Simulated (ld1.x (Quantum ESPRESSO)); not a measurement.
**An ultrasoft potential for Ge, from input to tests**

Do these settings give a usable potential? It is generated, then checked for transferability, scattering, ghosts and hardness.

Program: ld1.x (Quantum ESPRESSO) 7.5. Reference atom: PBEsol, scalar-relativistic, spherical and spin-unpolarised. All values are calculated.

### 1 Settings

The settings as typed:

```json
{
 "element": "germanium (Ge, Z = 32)",
 "type": "ultrasoft",
 "frozen core": "[Ne]",
 "valence charge": "22",
 "reference configuration": "3s2 3p6 3d10 4s2 4p2",
 "partial waves": "3s (bound): rcut 1.20, rcutus 1.30 bohr; 4s (bound): rcut 1.20, rcutus 1.30 bohr; 3p (bound): rcut 0.90, rcutus 0.95 bohr; 4p (bound): rcut 0.90, rcutus 0.95 bohr; 3d (bound): rcut 1.00, rcutus 1.35 bohr; 3d channel at -1.5 Ry: rcut 1.00, rcutus 1.35 bohr; 4f channel at 0.4 Ry: rcut 1.00, rcutus 1.30 bohr; 4f channel at 2.5 Ry: rcut 1.00, rcutus 1.30 bohr",
 "local potential": "all-electron potential smoothed inside 0.90 bohr (lloc = -1)",
 "core correction": "Bessel-smoothed model core inside 0.50 bohr",
 "augmentation charge": "PSQ, inside the norm-conserving radii"
}
```

### 2 The generation run

File Ge.in:

```
 &input
   title='Ge', zed=32., rel=1, dft='PBESOL', iswitch=3,
   config='[Ar] 3d10 4s2 4p2 4f-2',
   nld=4, rlderiv=1.50, eminld=-14.0, emaxld=5.0, deld=0.04
 /
 &inputp
   pseudotype=3, tm=.true., lloc=-1, rcloc=0.90,
   nlcc=.true., new_core_ps=.true., rcore=0.50,
   which_augfun='PSQ', rmatch_augfun_nc=.true.,
   file_pseudopw='Ge.UPF', file_wfcaegen='ae.wfc', file_wfcncgen='nc.wfc', file_beta='beta', file_chi='chi', file_wfcusgen='us.wfc'
 /
8
3S  1  0   2.00   0.00  1.20  1.30  0.0
4S  2  0   2.00   0.00  1.20  1.30  0.0
3P  2  1   6.00   0.00  0.90  0.95  0.0
4P  3  1   2.00   0.00  0.90  0.95  0.0
3D  3  2  10.00   0.00  1.00  1.35  0.0
3D  3  2   0.00  -1.50  1.00  1.35  0.0
4F  4  3  -2.00   0.40  1.00  1.30  0.0
4F  4  3  -2.00   2.50  1.00  1.30  0.0
 &test
   configts(1)='3s2 3p6 3d10 4s2 4p2'
 /
```

Command:

```sh
$ ld1.x < Ge.in > Ge.out
```

What the program wrote to Ge.out (without the banner and most projector matrices):

```text
     Program LD1 v.7.5
     --------------------------- All-electron run ----------------------------

     Ge
     scalar relativistic calculation

     atomic number is 32.00
     dft =PBESOL   lsd =0 sic =0 latt =0  beta=0.20 tr2=1.0E-14
     Exchange-correlation= PBESOL
                           (   1   4  10   8   0   0   0)
     mesh =1207 r(mesh) = 100.41023 a.u. xmin = -7.00 dx = 0.01250
     1 Ry =  13.60569312 eV, c = 137.03599908

     n l     nl                  e(Ry)          e(Ha)          e(eV)
     1 0     1S 1( 2.00)      -804.9585      -402.4792    -10952.0180
     2 0     2S 1( 2.00)      -100.7399       -50.3699     -1370.6359
     2 1     2P 1( 6.00)       -88.0571       -44.0285     -1198.0777
     3 0     3S 1( 2.00)       -12.3563        -6.1782      -168.1161
     3 1     3P 1( 6.00)        -8.4836        -4.2418      -115.4256
     3 2     3D 1(10.00)        -2.1544        -1.0772       -29.3123
     4 0     4S 1( 2.00)        -0.8631        -0.4316       -11.7433
     4 1     4P 1( 2.00)        -0.2864        -0.1432        -3.8968

     final scf error:  9.8E-15 reached in  36 iterations

     Etot =   -4194.589934 Ry,   -2097.294967 Ha,  -57070.303424 eV

     Ekin =    4270.140783 Ry,    2135.070392 Ha,   58098.225088 eV
     Encl =  -10112.824798 Ry,   -5056.412399 Ha, -137591.990814 eV
     Eh   =    1803.960466 Ry,     901.980233 Ha,   24544.132508 eV
     Exc  =    -155.866385 Ry,     -77.933193 Ha,   -2120.670205 eV

     normalization and overlap integrals

     s(1S/1S) =  1.000000  <r> =   0.0470  <r2> =    0.0030  r(max) =   0.0309
     s(2S/2S) =  1.000000  <r> =   0.2102  <r2> =    0.0521  r(max) =   0.1754
     s(2P/2P) =  1.000000  <r> =   0.1838  <r2> =    0.0414  r(max) =   0.1418
     s(3S/3S) =  1.000000  <r> =   0.6247  <r2> =    0.4503  r(max) =   0.5402
     s(3P/3P) =  1.000000  <r> =   0.6474  <r2> =    0.4936  r(max) =   0.5402
     s(3D/3D) =  1.000000  <r> =   0.7368  <r2> =    0.6976  r(max) =   0.5012
     s(4S/4S) =  1.000000  <r> =   2.1153  <r2> =    5.1783  r(max) =   1.7494
     s(4P/4P) =  1.000000  <r> =   2.8834  <r2> =    9.9356  r(max) =   2.2184

     ------------------------ End of All-electron run ------------------------

     --------------------- Generating US pseudopotential ---------------------

      Generating local potential from pseudized AE potential:
      Matching radius rcloc =   0.9000

      Local pseudo, rcloc= 0.891 Estimated cut-off energy=    31.03 Ry

      Computing core charge for nlcc:

       r > 0.50 : true rho core
      Core charge pseudized with two Bessel functions
      Integrated core pseudo-charge :   1.73
      Wfc-us  3S rcutus= 1.296  Estimated cut-off energy=    34.03 Ry
      Wfc-us  4S rcutus= 1.296  Estimated cut-off energy=    70.33 Ry
      Wfc-us  3P rcutus= 0.960  Estimated cut-off energy=    90.01 Ry
      Wfc-us  4P rcutus= 0.960  Estimated cut-off energy=   162.25 Ry
      Wfc-us  3D rcutus= 1.362  Estimated cut-off energy=    64.13 Ry
      Wfc-us  3D rcutus= 1.362  Estimated cut-off energy=    81.55 Ry
      Wfc-us  4F rcutus= 1.296  Estimated cut-off energy=    83.15 Ry
      Wfc-us  4F rcutus= 1.296  Estimated cut-off energy=    84.82 Ry

     Q pseudized with Bessel functions
     Expected ecutrho=     628.4229 due to l1=  1   l2=  3

     ------------------- End of pseudopotential generation -------------------

     [... the all-electron block is printed once more ...]


     Computing logarithmic derivative in   1.49636
     Computing logarithmic derivative in   1.49636
     Computing the partial wave expansion
     R is outside the sphere for l=    0 j= 0.00
     R is outside the sphere for l=    0 j= 0.00
     R is outside the sphere for l=    1 j= 0.00
     R is outside the sphere for l=    1 j= 0.00
     R is outside the sphere for l=    2 j= 0.00
     R is outside the sphere for l=    2 j= 0.00
     R is outside the sphere for l=    3 j= 0.00
     R is outside the sphere for l=    3 j= 0.00

     ---------------------- Testing the pseudopotential ----------------------

     Ge
     scalar relativistic calculation

     atomic number is 32.00   valence charge is 22.00
     dft =PBESOL   lsd =0 sic =0 latt =0  beta=0.20 tr2=1.0E-14
     mesh =1207 r(mesh) = 100.41023 xmin = -7.00 dx = 0.01250

     n l     nl             e AE (Ry)        e PS (Ry)    De AE-PS (Ry)
     1 0     3S   1( 2.00)      -12.35631      -12.35607       -0.00024
     2 1     3P   1( 6.00)       -8.48363       -8.48342       -0.00020
     3 2     3D   1(10.00)       -2.15441       -2.15422       -0.00019
     2 0     4S   1( 2.00)       -0.86312       -0.86307       -0.00004
     3 1     4P   1( 2.00)       -0.28641       -0.28638       -0.00003

     eps = 2.8E-15  iter =  6

     Etot =   -4194.589934 Ry,   -2097.294967 Ha,  -57070.303424 eV
     Etotps =  -602.166680 Ry,    -301.083340 Ha,   -8192.895053 eV

     Ekin =     134.051689 Ry,      67.025845 Ha,    1823.866148 eV
     Encl =   -1339.785033 Ry,    -669.892517 Ha,  -18228.704015 eV
     Ehrt =     511.249878 Ry,     255.624939 Ha,    6955.908953 eV
     Ecxc =     -58.170842 Ry,     -29.085421 Ha,    -791.454623 eV
     (Ecc =      -5.321733 Ry,      -2.660866 Ha,     -72.405860 eV)
     Epseu=     150.487628 Ry,      75.243814 Ha,    2047.488484 eV

     ---------------------- End of pseudopotential test ----------------------
```

It took 2.2 s on 1 thread of Neoverse-V2, shared host. (Generation and the later configuration tests together.)

All-electron and pseudo partial waves u(r) = r·R(r), from the program's wave files:

| r (bohr) | 3s AE | 3s PS | 3d AE | 3d PS |
| --- | --- | --- | --- | --- |
| 0.068 | -0.1173 | 0.2144 | 0.0703 | 0.0013 |
| 0.135 | -0.7545 | 0.4169 | 0.3006 | 0.0096 |
| 0.202 | -0.5008 | 0.6024 | 0.5809 | 0.0311 |
| 0.270 | 0.1282 | 0.7660 | 0.8274 | 0.0702 |
| 0.338 | 0.7251 | 0.8989 | 1.0025 | 0.1283 |
| 0.405 | 1.1336 | 0.9959 | 1.1043 | 0.2026 |
| 0.473 | 1.3528 | 1.0579 | 1.1475 | 0.2910 |
| 0.540 | 1.4162 | 1.0833 | 1.1463 | 0.3847 |
| 0.608 | 1.3753 | 1.0748 | 1.1147 | 0.4787 |
| 0.675 | 1.2736 | 1.0366 | 1.0647 | 0.5627 |
| 0.742 | 1.1415 | 0.9738 | 1.0041 | 0.6313 |
| 0.810 | 0.9972 | 0.8912 | 0.9371 | 0.6803 |
| 0.878 | 0.8556 | 0.7962 | 0.8684 | 0.7057 |
| 0.945 | 0.7260 | 0.6970 | 0.8014 | 0.7078 |
| 1.013 | 0.6079 | 0.5966 | 0.7358 | 0.6892 |
| 1.080 | 0.5062 | 0.5030 | 0.6744 | 0.6551 |
| 1.148 | 0.4174 | 0.4171 | 0.6158 | 0.6101 |
| 1.215 | 0.3433 | 0.3433 | 0.5620 | 0.5611 |
| 1.283 | 0.2802 | 0.2802 | 0.5115 | 0.5115 |
| 1.350 | 0.2286 | 0.2286 | 0.4657 | 0.4657 |
| 1.418 | 0.1852 | 0.1852 | 0.4230 | 0.4230 |
| 1.485 | 0.1502 | 0.1502 | 0.3845 | 0.3845 |
| 1.553 | 0.1211 | 0.1211 | 0.3489 | 0.3489 |
| 1.620 | 0.0978 | 0.0978 | 0.3168 | 0.3168 |
| 1.688 | 0.0785 | 0.0785 | 0.2872 | 0.2872 |
| 1.755 | 0.0632 | 0.0632 | 0.2607 | 0.2607 |

### 3 Testing the new file in other configurations

File Ge.test.in:

```
 &input
   title='Ge', zed=32., rel=1, dft='PBESOL', iswitch=2,
   config='[Ar] 3d10 4s2 4p2 4f-2'
 /
 &test
   file_pseudo='Ge.UPF', nconf=8,
   configts(1)='3s2 3p6 3d10 4s2 4p2',
   configts(2)='3s2 3p6 3d10 4s2 4p1',
   configts(3)='3s2 3p6 3d10 4s2 4p0',
   configts(4)='3s2 3p6 3d10 4s1 4p0',
   configts(5)='3s2 3p6 3d10 4s2 4p1.5',
   configts(6)='3s2 3p6 3d10 4s1 4p2',
   configts(7)='3s2 3p6 3d10 4s2 4p2.3',
   configts(8)='3s2 3p5 3d10 4s2 4p2'
 /
```

Command:

```sh
$ ld1.x < Ge.test.in > Ge.test.out
```

Ge.test.out, the pseudopotential blocks:

```text
     ---------------------- Testing the pseudopotential ----------------------

     Ge
     scalar relativistic calculation

     atomic number is 32.00   valence charge is 22.00
     dft =PBESOL   lsd =0 sic =0 latt =0  beta=0.20 tr2=1.0E-14
     mesh =1207 r(mesh) = 100.41023 xmin = -7.00 dx = 0.01250

     n l     nl             e AE (Ry)        e PS (Ry)    De AE-PS (Ry)
     1 0     3S   1( 2.00)      -12.35631      -12.35607       -0.00024
     2 1     3P   1( 6.00)       -8.48363       -8.48342       -0.00020
     3 2     3D   1(10.00)       -2.15441       -2.15422       -0.00019
     2 0     4S   1( 2.00)       -0.86312       -0.86307       -0.00004
     3 1     4P   1( 2.00)       -0.28641       -0.28638       -0.00003

     eps = 5.7E-15  iter =  6

     Etot =   -4194.589934 Ry,   -2097.294967 Ha,  -57070.303424 eV
     Etotps =  -602.166680 Ry,    -301.083340 Ha,   -8192.895051 eV

     Ekin =     134.051690 Ry,      67.025845 Ha,    1823.866151 eV
     Encl =   -1339.785034 Ry,    -669.892517 Ha,  -18228.704018 eV
     Ehrt =     511.249878 Ry,     255.624939 Ha,    6955.908955 eV
     Ecxc =     -58.170842 Ry,     -29.085421 Ha,    -791.454623 eV
     (Ecc =      -5.321733 Ry,      -2.660866 Ha,     -72.405860 eV)
     Epseu=     150.487628 Ry,      75.243814 Ha,    2047.488484 eV

     ---------------------- End of pseudopotential test ----------------------

     ---------------------- Testing the pseudopotential ----------------------

     Ge
     [...]
     n l     nl             e AE (Ry)        e PS (Ry)    De AE-PS (Ry)
     1 0     3S   1( 2.00)      -13.02109      -13.01640       -0.00469
     2 1     3P   1( 6.00)       -9.14845       -9.14627       -0.00218
     3 2     3D   1(10.00)       -2.81776       -2.81562       -0.00214
     2 0     4S   1( 2.00)       -1.46208       -1.46036       -0.00172
     3 1     4P   1( 1.00)       -0.82733       -0.82800        0.00067

     eps = 5.6E-15  iter =  9

     Etot =   -4194.042153 Ry,   -2097.021076 Ha,  -57062.850477 eV
     Etotps =  -601.618585 Ry,    -300.809293 Ha,   -8185.437845 eV
     dEtot_ae =       0.547781 Ry
     dEtot_ps =       0.548095 Ry,   Delta E=      -0.000313 Ry

     [...]
     ---------------------- End of pseudopotential test ----------------------

     ---------------------- Testing the pseudopotential ----------------------

     Ge
     [...]
     n l     nl             e AE (Ry)        e PS (Ry)    De AE-PS (Ry)
     1 0     3S   1( 2.00)      -13.82530      -13.81481       -0.01049  !
     2 1     3P   1( 6.00)       -9.95258       -9.94823       -0.00434
     3 2     3D   1(10.00)       -3.61817       -3.61394       -0.00423
     2 0     4S   1( 2.00)       -2.15220       -2.14787       -0.00433
     3 1     4P   1( 0.00)       -1.45534       -1.45786        0.00252

     eps = 4.2E-15  iter = 12

     Etot =   -4192.906700 Ry,   -2096.453350 Ha,  -57047.401848 eV
     Etotps =  -600.481496 Ry,    -300.240748 Ha,   -8169.966967 eV
     dEtot_ae =       1.683235 Ry
     dEtot_ps =       1.685183 Ry,   Delta E=      -0.001948 Ry

     [...]
     ---------------------- End of pseudopotential test ----------------------

     ---------------------- Testing the pseudopotential ----------------------

     Ge
     [...]
     n l     nl             e AE (Ry)        e PS (Ry)    De AE-PS (Ry)
     1 0     3S   1( 2.00)      -14.85779      -14.86731        0.00952  !
     2 1     3P   1( 6.00)      -10.98409      -10.99025        0.00616  !
     3 2     3D   1(10.00)       -4.63902       -4.64627        0.00725  !
     2 0     4S   1( 1.00)       -2.96839       -2.97068        0.00229
     3 1     4P   1( 0.00)       -2.20180       -2.20088       -0.00092

     eps = 1.4E-15  iter = 10

     Etot =   -4190.349829 Ry,   -2095.174914 Ha,  -57012.613850 eV
     Etotps =  -597.926113 Ry,    -298.963056 Ha,   -8135.199201 eV
     dEtot_ae =       4.240105 Ry
     dEtot_ps =       4.240567 Ry,   Delta E=      -0.000461 Ry

     [...]
     ---------------------- End of pseudopotential test ----------------------

     ---------------------- Testing the pseudopotential ----------------------

     Ge
     [...]
     n l     nl             e AE (Ry)        e PS (Ry)    De AE-PS (Ry)
     1 0     3S   1( 2.00)      -12.66840      -12.66614       -0.00226
     2 1     3P   1( 6.00)       -8.79575       -8.79461       -0.00114
     3 2     3D   1(10.00)       -2.46604       -2.46492       -0.00112
     2 0     4S   1( 2.00)       -1.14830       -1.14753       -0.00078
     3 1     4P   1( 1.50)       -0.54336       -0.54357        0.00020

     eps = 7.3E-15  iter = 10

     Etot =   -4194.383792 Ry,   -2097.191896 Ha,  -57067.498716 eV
     Etotps =  -601.960472 Ry,    -300.980236 Ha,   -8190.089452 eV
     dEtot_ae =       0.206142 Ry
     dEtot_ps =       0.206208 Ry,   Delta E=      -0.000065 Ry

     [...]
     ---------------------- End of pseudopotential test ----------------------

     ---------------------- Testing the pseudopotential ----------------------

     Ge
     [...]
     n l     nl             e AE (Ry)        e PS (Ry)    De AE-PS (Ry)
     1 0     3S   1( 2.00)      -13.15254      -13.17235        0.01981  !
     2 1     3P   1( 6.00)       -9.27945       -9.29042        0.01097  !
     3 2     3D   1(10.00)       -2.94488       -2.95651        0.01163  !
     2 0     4S   1( 1.00)       -1.53371       -1.54089        0.00718  !
     3 1     4P   1( 2.00)       -0.88531       -0.88370       -0.00161

     eps = 7.8E-15  iter = 12

     Etot =   -4193.400542 Ry,   -2096.700271 Ha,  -57054.120921 eV
     Etotps =  -600.974106 Ry,    -300.487053 Ha,   -8176.669259 eV
     dEtot_ae =       1.189392 Ry
     dEtot_ps =       1.192574 Ry,   Delta E=      -0.003182 Ry

     [...]
     ---------------------- End of pseudopotential test ----------------------

     ---------------------- Testing the pseudopotential ----------------------

     Ge
     [...]
     n l     nl             e AE (Ry)        e PS (Ry)    De AE-PS (Ry)
     1 0     3S   1( 2.00)      -12.19282      -12.19353        0.00071
     2 1     3P   1( 6.00)       -8.32012       -8.32040        0.00028
     3 2     3D   1(10.00)       -1.99101       -1.99131        0.00029
     2 0     4S   1( 2.00)       -0.70991       -0.71021        0.00029
     3 1     4P   1( 2.30)       -0.14877       -0.14869       -0.00008

     eps = 6.0E-15  iter =  8

     Etot =   -4194.654849 Ry,   -2097.327425 Ha,  -57071.186637 eV
     Etotps =  -602.231583 Ry,    -301.115791 Ha,   -8193.778105 eV
     dEtot_ae =      -0.064915 Ry
     dEtot_ps =      -0.064903 Ry,   Delta E=      -0.000012 Ry

     [...]
     ---------------------- End of pseudopotential test ----------------------
```

1 test gave no usable energy difference (3s2 3p5 3d10 4s2 4p2); the test run stopped with "negative rho".

Excitation and ionisation energies from 3s2 3p6 3d10 4s2 4p2, with the error of the potential.

```tsv
valence configuration	charge	ΔE all-electron (eV)	error AE − PS (meV)
3s2 3p6 3d10 4s2 4p1	+1	7.453	-4.3
3s2 3p6 3d10 4s2 4p0	+2	22.902	-27
3s2 3p6 3d10 4s1 4p0	+3	57.690	-6.3
3s2 3p6 3d10 4s2 4p1.5	+0.5	2.805	-0.9
3s2 3p6 3d10 4s1 4p2	+1	16.183	-43
3s2 3p6 3d10 4s2 4p2.3	-0.3	-0.883	-0.2
```

### 4 Scattering by logarithmic derivatives

Taken from the files of the generation run. The phase is arctan(r·u′/u) with u = r·R, unwrapped, with energies in Ry. A pole is an energy at which the radial function vanishes at the test radius. The pseudo phase is shifted by a multiple of π to meet the all-electron one at the reference energy. Levels narrower than the energy grid can be missing from the poles. Left out: s, p, f, where the overlap operator is not positive , so their phases aren't trusted. The last column is the largest difference on the grid between −1 and +1 Ry.

```tsv
channel	radius (bohr)	reference (Ry)	poles AE	poles PS	window around the reference with phases within 0.05 rad (Ry)	largest difference near zero (rad)
d	1.50	-2.15	-1.62	-1.62	below 4.8	0.000
```

Phases (rad) along the scan:

| E (Ry) | d AE | d PS |
| --- | --- | --- |
| -14.00 | 1.391 | 1.391 |
| -13.04 | 1.385 | 1.385 |
| -12.08 | 1.377 | 1.377 |
| -11.12 | 1.368 | 1.369 |
| -10.16 | 1.358 | 1.359 |
| -9.20 | 1.347 | 1.347 |
| -8.24 | 1.333 | 1.333 |
| -7.28 | 1.315 | 1.315 |
| -6.32 | 1.292 | 1.292 |
| -5.36 | 1.258 | 1.258 |
| -4.40 | 1.201 | 1.201 |
| -3.44 | 1.062 | 1.062 |
| -2.48 | -0.139 | -0.139 |
| -1.52 | -1.604 | -1.604 |
| -0.56 | -1.774 | -1.774 |
| 0.40 | -1.867 | -1.867 |
| 1.36 | -1.959 | -1.958 |
| 2.32 | -2.082 | -2.080 |
| 3.28 | -2.287 | -2.280 |
| 4.24 | -2.688 | -2.661 |

### 5 Plane-wave convergence, by spherical Bessel functions

This step uses the generator's waves and projectors in a separate script. Basis: spherical Bessel functions vanishing at 20 bohr, q² up to the cutoff; potential fixed at the reference.

No cutoffs are read. The overlap operator is not positive in s, p, f (lowest eigenvalue -0.713), so the test is not defined there. The ghost test is not conclusive.

### 6 What came out

| quantity | value |
| --- | --- |
| cutoffs | not determined |
| bound ghosts | not determined |
| largest test error (AE − PS) | -43 meV, for 3s2 3p6 3d10 4s1 4p2 (1 test unsolved) |
| largest phase difference near zero energy, channels read | 0.000 rad |
| lowest eigenvalue of the overlap (Bessel basis) | -0.713 (f) |
| density cutoff estimated by the generator | 628 Ry |

In words: The overlap operator is not positive definite in s, p, f, so a plane-wave run would break down once the basis is large enough. By total energies transferability is fair where solved: the largest error is 43 meV on 16.2 eV, for 3s2 3p6 3d10 4s1 4p2. No cutoffs are read. Ghosts could not be judged. Near zero energy the phases of the channels with partial waves that could be evaluated agree within 0.001 rad. All of this concerns the isolated atom, not yet a solid.
